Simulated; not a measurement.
# Zn3B: one candidate structure, part 3 of 4

Aim: relax Zn3B from this start, Ni3Sn (D0_19) type (P6_3/mmc, No. 194), and see where it ends.

DFT PBE, scalar-relativistic, plane waves, PAW.

## Step 4: Full relaxation

Input file input.yaml:

```yaml
crystal:
  lattice:
    - [5.1180005514, 0.0, 0.0]
    - [-2.5590002757, 4.4323184941, 0.0]
    - [0.0, 0.0, 4.5115488519]
  atoms:
    - { symbol: Zn, position: [0.8302488206, 0.6604976413, 0.25] }
    - { symbol: Zn, position: [0.1697511794, 0.8302488206, 0.75] }
    - { symbol: Zn, position: [0.3395023587, 0.1697511794, 0.25] }
    - { symbol: Zn, position: [0.1697511794, 0.3395023587, 0.75] }
    - { symbol: Zn, position: [0.8302488206, 0.1697511794, 0.25] }
    - { symbol: Zn, position: [0.6604976413, 0.8302488206, 0.75] }
    - { symbol: B, position: [0.3333333333, 0.6666666667, 0.25] }
    - { symbol: B, position: [0.6666666667, 0.3333333333, 0.75] }
basis:
  ecutwfc: 420
kpoints:
  mp_grid: { grid: [12, 12, 8] }
hamiltonian:
  xc: pbe
scf:
  occupations: { method: gaussian, width: 0.1 }
output:
  forces: true
  stress: true
  eigenvalues: true
  write_density: true
  write_potential: true
  elf: true
  volumetric_format: npy
relax:
  adjacent_minimum: "off"
  f_tol: 0.01
  max_steps: 80
  cell: { stress_tol: 0.05 }
```

On the command line:

```bash
dft run input.yaml --threads 1 --pin off --max-ram 2560MiB --backend cpu --events-out ev --progress --plain --runs-dir out
```

Standard output:

```text
Warning: RAYON_NUM_THREADS=1 ignored (pool sized by the plan → 1); use --threads N
Engine: dft, aarch64-unknown-linux-gnu
Pseudopotentials: kind: paw
Pseudopotential: Zn, paw, valence charge 12, recommended cutoff 420 eV (normal), Zn.paw
Pseudopotential: B, paw, valence charge 3, recommended cutoff 420 eV (normal), B.paw
Functional definition: PBE
  parameter kappa = 0.804
  parameter beta = 0.06672455060314922
  exchange = pbe_x(kappa = kappa, mu = beta*pi^2/3)
  correlation = pbe_c(beta = beta)
Crystal: 8 atoms, lattice volume = 102.343 Å³
Basis set: ecut = 420 eV, 2025 PW (Γ), exchange–correlation on 72×72×64 points (8 copies of the dense FFT grid, shifted against one another)
Bands: 47, of which v1, the nominal top of the filled ones, is band 39 counted from 1 (38 counted from 0)
Symmetry: 24 space group operations
Space group: P63/mmc (ITA 194), of the structure as read, at distance tolerance 4.7e-5 Å
k-points: 95 of 1152
Non-local potential: Zn, projectors of the file, l = 0: 2, l = 1: 2, l = 2: 3, l = 3: 1
Non-local potential: B, projectors of the file, l = 0: 2, l = 1: 2, l = 2: 1
PAW form: soft (Blöchl's): semilocal exchange-correlation on the pseudo side does not see the compensation charge
PAW one-centre angular grid: Zn, 590 points (default); XC on 64 Gauss nodes
PAW one-centre angular grid: B, 110 points (default); XC on 64 Gauss nodes
Initial density: superposition of atomic densities (neutral atoms: chi_scale 0, normalization atom), corrected by the library's trained network
Initial wavefunctions: pseudopotential atomic-orbital guess
Functional: x = pbe(κ = 0.804, μ = 0.2195149727645171), c = pbe(β = 0.06672455060314922)
SCF iter   1: F=—  HF=-20221.064122 eV  |F-HF|=—  |Δ(HF+E_count)|=         —  Δρ=2.19e-3  dr2=6.69e-3  ethr=1.77e-3  ⟨swp⟩=6.9  Hψ=19061  notcnv=0  defer=3
preconditioner: auto → Kerker (q_TF=auto, 2.608 Å⁻¹)  [metal: Δε(μ)=0.023 eV  Ē_g=10.046 eV  σ=0.100 eV  W_gap=0.13  n_scr=26 (ndim 8)  ℏωp=32.4 eV  f_vac=0.000  D(μ)=2.01/eV (n_scr^D=8)]
SCF iter   2: F=—  HF=-20221.063961 eV  |F-HF|=—  |Δ(HF+E_count)|=   1.60e-4  Δρ=1.29e-3  dr2=2.32e-3  ethr=8.58e-6  ⟨swp⟩=1.7  Hψ=6149  notcnv=0  defer=4
SCF iter   3: F=—  HF=-20221.063614 eV  |F-HF|=—  |Δ(HF+E_count)|=   3.48e-4  Δρ=3.14e-4  dr2=1.66e-4  ethr=2.97e-6  ⟨swp⟩=2.4  Hψ=6813  notcnv=0  defer=5
SCF iter   4: F=—  HF=-20221.063577 eV  |F-HF|=—  |Δ(HF+E_count)|=   3.71e-5  Δρ=1.76e-4  dr2=2.33e-5  ethr=2.12e-7  ⟨swp⟩=2.0  Hψ=7891  notcnv=0  defer=5
SCF iter   5: F=—  HF=-20221.063573 eV  |F-HF|=—  |Δ(HF+E_count)|=   3.58e-6  Δρ=6.69e-5  dr2=3.47e-6  ethr=2.99e-8  ⟨swp⟩=2.0  Hψ=7872  notcnv=0  defer=5
SCF iter   6: F=—  HF=-20221.063573 eV  |F-HF|=—  |Δ(HF+E_count)|=   2.08e-7  Δρ=2.03e-5  dr2=3.46e-7  ethr=4.45e-9  ⟨swp⟩=2.0  Hψ=7564  notcnv=0  defer=5
SCF iter   7: F=-20221.063573 eV  HF=-20221.063573 eV  |F-HF|=6.29e-9  |Δ(HF+E_count)|=   3.53e-9  Δρ=3.16e-6  dr2=1.34e-8  ethr=1.28e-10  ⟨swp⟩=12.2  Hψ=33569  notcnv=0
SCF 1 converged in 7 iterations: F = -20221.063573 eV  dr2 = 1.34e-8
relax step   1: F+E_penalty+E_count = -20221.06357282 eV  Δ(F+E_penalty+E_count) = +0.000e0 eV  max|allowed force component| = 1.832e-3 eV/Å  Δτ_max = 0.0000 Å  P = +0.125 GPa  Ω = 102.343 Å³  (7 SCF iters, dr2 threshold 1.00e-7 eV, accepted)
Crystal: 8 atoms, lattice volume = 102.806 Å³
Basis set: ecut = 420 eV, 2049 PW (Γ), exchange–correlation on 72×72×64 points (8 copies of the dense FFT grid, shifted against one another)
Initial density: handed on by an earlier stage of this run
Initial wavefunctions: those handed on with the density
iter 1 solved again at ethr=1.78e-6 eV; its pass at ethr=3.10e-3 eV (dr2=1.39e-3 eV) is discarded
SCF iter   1: F=—  HF=-20221.084667 eV  |F-HF|=—  |Δ(HF+E_count)|=         —  Δρ=1.02e-3  dr2=1.26e-3  ethr=1.78e-6  ⟨swp⟩=2.0  Hψ=22487  notcnv=0
preconditioner: auto → Kerker (q_TF=auto, 2.606 Å⁻¹)  [metal: Δε(μ)=0.027 eV  Ē_g=10.041 eV  σ=0.100 eV  W_gap=0.15  n_scr=26 (ndim 8)  ℏωp=32.3 eV  f_vac=0.000  D(μ)=2.24/eV (n_scr^D=20)]
SCF iter   2: F=—  HF=-20221.084452 eV  |F-HF|=—  |Δ(HF+E_count)|=   2.15e-4  Δρ=6.45e-4  dr2=4.87e-4  ethr=1.62e-6  ⟨swp⟩=1.0  Hψ=4465  notcnv=0
SCF iter   3: F=—  HF=-20221.084352 eV  |F-HF|=—  |Δ(HF+E_count)|=   9.99e-5  Δρ=2.32e-4  dr2=3.61e-5  ethr=6.24e-7  ⟨swp⟩=2.0  Hψ=8047  notcnv=0
SCF iter   4: F=—  HF=-20221.084330 eV  |F-HF|=—  |Δ(HF+E_count)|=   2.21e-5  Δρ=9.47e-5  dr2=7.73e-6  ethr=4.62e-8  ⟨swp⟩=2.0  Hψ=8127  notcnv=0
SCF iter   5: F=-20221.084328 eV  HF=-20221.084328 eV  |F-HF|=1.57e-7  |Δ(HF+E_count)|=   1.68e-6  Δρ=2.17e-5  dr2=3.91e-7  ethr=1.03e-9  ⟨swp⟩=7.5  Hψ=33840  notcnv=0
SCF 2 converged in 5 iterations: F = -20221.084328 eV  dr2 = 3.91e-7
relax step   2: F+E_penalty+E_count = -20221.08432783 eV  Δ(F+E_penalty+E_count) = -2.076e-2 eV  max|allowed force component| = 2.764e-3 eV/Å  Δτ_max = 0.0016 Å  P = -0.216 GPa  Ω = 102.806 Å³  energy of the carried Pulay correction = -4.250e-4 eV  (5 SCF iters, dr2 threshold 8.00e-7 eV, accepted)
Crystal: 8 atoms, lattice volume = 100.355 Å³
Basis set: ecut = 420 eV, 1953 PW (Γ), exchange–correlation on 72×72×64 points (8 copies of the dense FFT grid, shifted against one another)
iter 1 solved again at ethr=6.91e-5 eV; its pass at ethr=3.10e-3 eV (dr2=5.39e-2 eV) is discarded
SCF iter   1: F=—  HF=-20221.150029 eV  |F-HF|=—  |Δ(HF+E_count)|=         —  Δρ=8.10e-3  dr2=5.45e-2  ethr=6.91e-5  ⟨swp⟩=1.1  Hψ=25670  notcnv=0
preconditioner: auto → Kerker (q_TF=auto, 2.616 Å⁻¹)  [metal: Δε(μ)=0.022 eV  Ē_g=10.186 eV  σ=0.100 eV  W_gap=0.13  n_scr=26 (ndim 8)  ℏωp=32.7 eV  f_vac=0.000  D(μ)=1.93/eV (n_scr^D=8)]
SCF iter   2: F=—  HF=-20221.140397 eV  |F-HF|=—  |Δ(HF+E_count)|=   9.63e-3  Δρ=3.68e-3  dr2=1.46e-2  ethr=6.91e-5  ⟨swp⟩=2.2  Hψ=7874  notcnv=0
SCF iter   3: F=—  HF=-20221.137178 eV  |F-HF|=—  |Δ(HF+E_count)|=   3.22e-3  Δρ=2.79e-3  dr2=6.30e-3  ethr=1.88e-5  ⟨swp⟩=2.0  Hψ=7525  notcnv=0
SCF iter   4: F=—  HF=-20221.135092 eV  |F-HF|=—  |Δ(HF+E_count)|=   2.09e-3  Δρ=6.59e-4  dr2=3.45e-4  ethr=8.08e-6  ⟨swp⟩=2.0  Hψ=8017  notcnv=0
SCF iter   5: F=—  HF=-20221.135077 eV  |F-HF|=—  |Δ(HF+E_count)|=   1.49e-5  Δρ=1.19e-4  dr2=2.06e-5  ethr=4.42e-7  ⟨swp⟩=2.1  Hψ=8259  notcnv=0
SCF iter   6: F=-20221.135075 eV  HF=-20221.135075 eV  |F-HF|=2.45e-7  |Δ(HF+E_count)|=   2.14e-6  Δρ=3.64e-5  dr2=5.27e-7  ethr=1.03e-9  ⟨swp⟩=11.4  Hψ=45551  notcnv=0
SCF 3 converged in 6 iterations: F = -20221.135075 eV  dr2 = 5.27e-7
relax step   3: F+E_penalty+E_count = -20221.13507489 eV  Δ(F+E_penalty+E_count) = -5.075e-2 eV  max|allowed force component| = 8.932e-2 eV/Å  Δτ_max = 0.0130 Å  P = +3.500 GPa  Ω = 100.355 Å³  energy of the carried Pulay correction = +2.464e-3 eV  (6 SCF iters, dr2 threshold 8.00e-7 eV, accepted)
[... from here on, the SCF cycles and remarks between the steps are left out ...]
relax step   4: F+E_penalty+E_count = -20221.17884401 eV  Δ(F+E_penalty+E_count) = -4.377e-2 eV  max|allowed force component| = 1.561e-2 eV/Å  Δτ_max = 0.0030 Å  P = +0.240 GPa  Ω = 104.173 Å³  energy of the carried Pulay correction = -1.411e-3 eV  (6 SCF iters, dr2 threshold 8.00e-7 eV, accepted)
relax step   5: F+E_penalty+E_count = -20221.18584357 eV  Δ(F+E_penalty+E_count) = -7.000e-3 eV  max|allowed force component| = 2.795e-2 eV/Å  Δτ_max = 0.0046 Å  P = +0.162 GPa  Ω = 105.352 Å³  energy of the carried Pulay correction = -2.457e-3 eV  (6 SCF iters, dr2 threshold 8.00e-7 eV, accepted)
relax step   6: F+E_penalty+E_count = -20221.18620508 eV  Δ(F+E_penalty+E_count) = -3.615e-4 eV  max|allowed force component| = 6.506e-4 eV/Å  Δτ_max = 0.0016 Å  P = +0.025 GPa  Ω = 105.326 Å³  energy of the carried Pulay correction = -2.455e-3 eV  (5 SCF iters, dr2 threshold 1.62e-7 eV, accepted)
relax step   7: F+E_penalty+E_count = -20221.18617349 eV  Δ(F+E_penalty+E_count) = +3.159e-5 eV  max|allowed force component| = 4.562e-4 eV/Å  Δτ_max = 0.0001 Å  P = +0.006 GPa  Ω = 105.395 Å³  energy of the carried Pulay correction = -2.519e-3 eV  (6 SCF iters, dr2 threshold 1.33e-8 eV, accepted)
relax step   8: F+E_penalty+E_count = -20221.19762354 eV  Δ(F+E_penalty+E_count) = -1.145e-2 eV  max|allowed force component| = 2.250e-3 eV/Å  Δτ_max = 0.0000 Å  P = +0.162 GPa  Ω = 105.395 Å³  stress off target by 4.84e-1 GPa  SCF on the basis re-selected at this cell (its energy is not comparable with the rows above)  (7 SCF iters)
relax step   9: F+E_penalty+E_count = -20221.19879272 eV  Δ(F+E_penalty+E_count) = -1.169e-3 eV  max|allowed force component| = 3.862e-4 eV/Å  Δτ_max = 0.0005 Å  P = +0.046 GPa  Ω = 105.850 Å³  energy of the carried Pulay correction = -3.562e-4 eV  (5 SCF iters, dr2 threshold 5.86e-7 eV, accepted)
relax step  10: F+E_penalty+E_count = -20221.19879113 eV  Δ(F+E_penalty+E_count) = +1.590e-6 eV  max|allowed force component| = 4.593e-4 eV/Å  Δτ_max = 0.0002 Å  P = +0.006 GPa  Ω = 106.039 Å³  energy of the carried Pulay correction = -5.027e-4 eV  (5 SCF iters, dr2 threshold 5.31e-8 eV, accepted)
iter 1 solved again at ethr=1.60e-7 eV; its pass at ethr=3.10e-3 eV (dr2=1.25e-4 eV) is discarded
SCF iter   1: F=—  HF=-20221.199075 eV  |F-HF|=—  |Δ(HF+E_count)|=         —  Δρ=2.03e-4  dr2=9.49e-7  ethr=1.60e-7  ⟨swp⟩=3.0  Hψ=30087  notcnv=0
preconditioner: auto → Kerker (q_TF=auto, 2.592 Å⁻¹)  [metal: Δε(μ)=0.020 eV  Ē_g=10.033 eV  σ=0.100 eV  W_gap=0.11  n_scr=28 (ndim 8)  ℏωp=31.8 eV  f_vac=0.000  D(μ)=2.36/eV (n_scr^D=20)]
SCF iter   2: F=—  HF=-20221.199247 eV  |F-HF|=—  |Δ(HF+E_count)|=   1.72e-4  Δρ=1.04e-4  dr2=3.89e-7  ethr=1.22e-9  ⟨swp⟩=2.0  Hψ=7589  notcnv=0
SCF iter   3: F=—  HF=-20221.199289 eV  |F-HF|=—  |Δ(HF+E_count)|=   4.24e-5  Δρ=3.05e-5  dr2=3.30e-8  ethr=4.99e-10  ⟨swp⟩=2.0  Hψ=7305  notcnv=0
SCF iter   4: F=—  HF=-20221.199293 eV  |F-HF|=—  |Δ(HF+E_count)|=   3.91e-6  Δρ=1.62e-6  dr2=1.41e-9  ethr=4.24e-11  ⟨swp⟩=2.0  Hψ=8180  notcnv=0
SCF iter   5: F=—  HF=-20221.199293 eV  |F-HF|=—  |Δ(HF+E_count)|=   6.56e-9  Δρ=6.55e-7  dr2=1.80e-10  ethr=1.81e-12  ⟨swp⟩=2.0  Hψ=7823  notcnv=0
SCF iter   6: F=-20221.199293 eV  HF=-20221.199293 eV  |F-HF|=3.64e-12  |Δ(HF+E_count)|=  4.44e-10  Δρ=1.05e-7  dr2=1.07e-11  ethr=1.00e-12  ⟨swp⟩=5.9  Hψ=22136  notcnv=0
SCF 11 converged in 6 iterations: F = -20221.199293 eV  dr2 = 1.07e-11
relax step  11: F+E_penalty+E_count = -20221.19929295 eV  Δ(F+E_penalty+E_count) = -5.018e-4 eV  max|allowed force component| = 4.543e-4 eV/Å  Δτ_max = 0.0000 Å  P = +0.007 GPa  Ω = 106.039 Å³  stress off target by 8.36e-3 GPa  SCF on the basis re-selected at this cell (its energy is not comparable with the rows above)  (6 SCF iters)
basis re-selected at this cell: Δ(F+E_penalty+E_count) = -5.018e-4 eV, ΔP = +0.001 GPa vs the last step (what re-selecting the basis moved, of the pressure what is left beyond the Pulay correction that the steps carried, after the strain that the cell walked since its last selection, with what the two solves' SCF thresholds leave and, on support functions, any second-order correction that the steps lacked; it is no measure of the basis error at this ecutwfc). This SCF's stress stands 8.36e-3 GPa from its target on what of the cell is left free (relax.cell.stress_tol is 5.00e-2 GPa) and its largest allowed force component is 4.54e-4 eV/Å (relax.f_tol is 1.00e-2 eV/Å): within both
SCF converged after 6 iterations
Free energy (F): -20221.199293 eV
Harris-Foulkes:  -20221.199293 eV  (|F-HF|=3.64e-12)
Internal energy: -20221.187474 eV  (E = F + TS)
E sigma→0 (E₀):  -20221.193383 eV
Entropy (-TS):   -0.011819 eV (-1.477 meV/atom)
Fermi energy:    10.964087 eV
--- Per-component energies (eV) ---
  E_band       = 303.487120
  E_kinetic    = 868.716425
  E_local      = -9766.061787  (includes V_loc(G=0)·N_el)
  E_nonlocal   = 3687.096795
  E_hartree    = 4126.075565
  E_xc         = -887.946296
  E_vxc        = -388.856105  (∫ρ·V_xc dr)
  E_paw        = -11102.365474  (= ΣΔE_a)
  E_vpaw       = -2349.557210  (= ΣTr[D̂ρ^β])
  E_aug_tail   = -0.002164  (compensation charges beyond the density's cutoff)
  E_ewald      = -7146.700539
  E_smearing   = -0.011819  (= −TS)
  E_closure    = -0.000000  (closes the sum)
  Σ components = -20221.199293   (vs F -20221.199293, Δ=0.00e0)
--- Forces (eV/Å), atoms counted from 1 ---
  atom   1  Zn     0.00000000     0.00045435     0.00000000
  atom   2  Zn    -0.00039348     0.00022717     0.00000000
  atom   3  Zn    -0.00039348    -0.00022717     0.00000000
  atom   4  Zn    -0.00000000    -0.00045435     0.00000000
  atom   5  Zn     0.00039348    -0.00022717     0.00000000
  atom   6  Zn     0.00039348     0.00022717     0.00000000
  atom   7  B      0.00000000     0.00000000     0.00000000
  atom   8  B     -0.00000000    -0.00000000     0.00000000
  max |Σ_I F_I| component: 4.69e-18 eV/Å
--- Stress (GPa, compression-positive) ---
        0.008358      -0.000000       0.000000
        0.000000       0.008358       0.000000
        0.000000       0.000000       0.005109
  P = ⅓ Tr σ = 0.0073 GPa (0.073 kbar)
--- Band table (eV; the first three rows and the last of 95) ---
  k-point 0: bands = ["-0.5122", "1.6497", "1.8599", "1.9228", "2.3384", "2.4054", "2.4054", "2.4674", "2.4674", "2.8288", "2.8939", "2.8939", "2.9170", "3.1082", "3.1082", "3.3031", "3.3031", "3.4363", "3.5398", "3.5398", "3.6104", "3.6104", "3.6800", "3.6800", "3.6838", "3.6838", "3.7432", "3.7432", "3.7664", "4.1731", "4.1838", "5.9716", "6.1159", "7.4429", "7.4429", "7.8595", "8.3314", "8.5285", "8.5285", "11.9459", "12.0494", "12.2146", "12.4529", "12.4529", "15.0329", "15.0329", "15.0649"]
  k-point 1: bands = ["-0.4314", "1.5979", "1.8504", "1.9172", "2.3765", "2.4096", "2.4096", "2.4655", "2.4655", "2.7397", "2.8751", "2.8751", "2.9942", "3.0686", "3.0686", "3.3511", "3.3511", "3.4484", "3.5506", "3.5506", "3.6114", "3.6114", "3.6650", "3.6650", "3.6833", "3.6833", "3.7532", "3.7756", "3.7756", "4.1735", "4.1834", "4.8809", "7.2546", "7.4845", "7.4845", "7.9480", "8.5058", "8.5058", "8.5449", "11.0507", "11.8253", "12.3010", "12.3010", "13.0207", "13.9039", "13.9039", "15.4858"]
  k-point 2: bands = ["-0.1944", "1.4265", "1.8342", "1.9000", "2.4205", "2.4205", "2.4599", "2.4610", "2.4610", "2.6360", "2.8432", "2.8432", "2.9835", "2.9835", "3.0696", "3.4575", "3.4575", "3.4829", "3.5652", "3.5652", "3.6187", "3.6187", "3.6527", "3.6527", "3.6830", "3.6830", "3.7161", "3.8192", "3.8192", "3.9656", "4.1748", "4.1823", "7.6090", "7.6090", "7.9887", "8.2053", "8.4266", "8.4266", "9.5115", "10.2350", "11.0807", "12.0058", "12.0058", "12.9726", "12.9726", "13.9873", "16.2702"]
  k-point 94: bands = ["2.2388", "2.2388", "2.5266", "2.5266", "2.5294", "2.5294", "2.6904", "2.6904", "2.6947", "2.6947", "2.7676", "2.7676", "2.8794", "2.8794", "2.9527", "2.9527", "3.0889", "3.0889", "3.2867", "3.2867", "3.3207", "3.3207", "3.4422", "3.4422", "3.5162", "3.5162", "3.6241", "3.6241", "3.7354", "3.7354", "4.2942", "4.2942", "4.6845", "4.6845", "4.8448", "4.8448", "11.2222", "11.2222", "12.0148", "12.0148", "13.0287", "13.0287", "14.0206", "14.0206", "16.2505", "16.2505", "16.3516"]
--- Relaxed structure (9 steps of the walk, 9 accepted, 2 SCFs on fresh bases) ---
  F+E_penalty+E_count = -20221.19929295 eV   max|allowed force component| = 4.543e-4 eV/Å   (the final SCF, on the basis selected at the relaxed cell)
  cell:  # Å, volume = 106.0390 Å³
    - [4.90267405563548, 0.0, 0.0]
    - [-2.45133702781774, 4.2458402786552085, 0.0]
    - [0.0, 0.0, 5.094118343257415]
  atoms:
    - { symbol: Zn, position: [0.8319886305891745, 0.6639772611783488, 0.25] }
    - { symbol: Zn, position: [0.16801136941082556, 0.8319886305891746, 0.75] }
    - { symbol: Zn, position: [0.3360227388216511, 0.16801136941082556, 0.25] }
    - { symbol: Zn, position: [0.1680113694108256, 0.33602273882165107, 0.75] }
    - { symbol: Zn, position: [0.8319886305891746, 0.16801136941082556, 0.25] }
    - { symbol: Zn, position: [0.663977261178349, 0.8319886305891746, 0.75] }
    - { symbol: B, position: [0.33333333333333337, 0.6666666666666669, 0.25] }
    - { symbol: B, position: [0.6666666666666667, 0.33333333333333337, 0.75] }
```

Run time: 6.4 min. Hardware: 1 thread of Arm Neoverse V1, shared host; peak memory 0.63 GiB.

The steps of the relaxation:

| step | E - E(step 1) (eV/cell) | largest force component (eV/Å) | pressure (GPa) | volume (Å³) |
| --- | --- | --- | --- | --- |
| 1 | 0.0000 | 0.0018 | 0.13 | 102.34 |
| 2 | -0.0208 | 0.0028 | -0.22 | 102.81 |
| 3 | -0.0715 | 0.0893 | 3.50 | 100.36 |
| 4 | -0.1153 | 0.0156 | 0.24 | 104.17 |
| 5 | -0.1223 | 0.0279 | 0.16 | 105.35 |
| 6 | -0.1226 | 0.0007 | 0.02 | 105.33 |
| 7 | -0.1226 | 0.0005 | 0.01 | 105.40 |
| 8 | -0.1341 | 0.0022 | 0.16 | 105.40 |
| 9 | -0.1352 | 0.0004 | 0.05 | 105.85 |
| 10 | -0.1352 | 0.0005 | 0.01 | 106.04 |
| 11 | -0.1357 | 0.0005 | 0.01 | 106.04 |

Step 1 is the start. Steps 8, 11 each repeat the geometry before them on a plane-wave basis chosen anew, so the energy can jump there without any move.

|  | before | after | change |
| --- | --- | --- | --- |
| a (Å) | 5.118 | 4.903 | -4.2 % |
| b (Å) | 5.118 | 4.903 | -4.2 % |
| c (Å) | 4.512 | 5.094 | +12.9 % |
| volume (Å³/atom) | 12.79 | 13.25 | +3.6 % |
| shortest distance (Å) | 2.512 | 2.432 | -3.2 % |
| space group (0.01 Å) | P6_3/mmc | P6_3/mmc | same |

Forces and stress were held to the start's 24 operations: a distortion of lower symmetry was not tested.

Density in a lattice plane of the grid's cell (edges 4.90 and 4.90 Å, at 0.250 of the third edge), which holds Zn and B.

Ten even steps from ' ' (0.26 e/Å³) to '@' (33.99 e/Å³):
```
                                                
                                                
                                                
                                                
                                        ::--..  
                                    ..==%%**::  
                                    --%%@@++..  
                                    --++--..    
                                    ....        
                                                
                                                
                                                
                                                
                                                
                ::--::                ..::--::  
            ..==%%%%--..            ..==@@##--  
            ::##@@**::              --%%@@++..  
            ::====..                ::==--..    
              ..                    ....        
                                                
```
Columns run along the first of these edges and rows up along the second, over one cell in 24 and 20 even steps from the bottom left corner. Atoms in the plane (fractional): Zn at (0.83, 0.66), Zn at (0.34, 0.17), Zn at (0.83, 0.17), B at (0.33, 0.67).

ELF in the same plane.

Values, 12 rows by 12 columns:
```
0.30 0.31 0.26 0.26 0.42 0.61 0.61 0.42 0.26 0.26 0.31 0.30
0.21 0.26 0.45 0.65 0.76 0.75 0.77 0.65 0.44 0.27 0.20 0.16
0.15 0.26 0.65 0.75 0.38 0.39 0.76 0.64 0.28 0.14 0.02 0.01
0.19 0.42 0.76 0.38 0.01 0.36 0.75 0.42 0.18 0.02 0.00 0.01
0.25 0.61 0.75 0.39 0.36 0.72 0.61 0.27 0.14 0.01 0.02 0.14
0.39 0.61 0.77 0.76 0.75 0.61 0.41 0.26 0.20 0.15 0.20 0.26
0.25 0.42 0.65 0.64 0.42 0.27 0.26 0.31 0.31 0.31 0.30 0.26
0.19 0.26 0.44 0.28 0.18 0.14 0.20 0.31 0.47 0.31 0.20 0.14
0.15 0.26 0.27 0.14 0.02 0.01 0.15 0.31 0.31 0.14 0.02 0.01
0.21 0.31 0.20 0.02 0.00 0.02 0.20 0.30 0.20 0.02 0.00 0.01
0.30 0.30 0.16 0.01 0.01 0.14 0.26 0.26 0.14 0.01 0.01 0.16
0.46 0.30 0.21 0.15 0.19 0.25 0.39 0.25 0.19 0.15 0.21 0.30
```
Columns run along the first of these edges and rows up along the second, over one cell in 12 and 12 even steps from the bottom left corner. Atoms in the plane (fractional): Zn at (0.83, 0.66), Zn at (0.34, 0.17), Zn at (0.83, 0.17), B at (0.33, 0.67).

Both are smooth fields of the valence electrons: close to the nuclei they are not physical.

The highest ELF values outside the cores: 0.79 beside B, off the lines to its neighbours, 0.8 Å from B; 0.77 on the B–Zn line, 0.8 Å from B; 0.47 between the atoms, 1.3 Å from Zn.

[end of part 3 of 4]
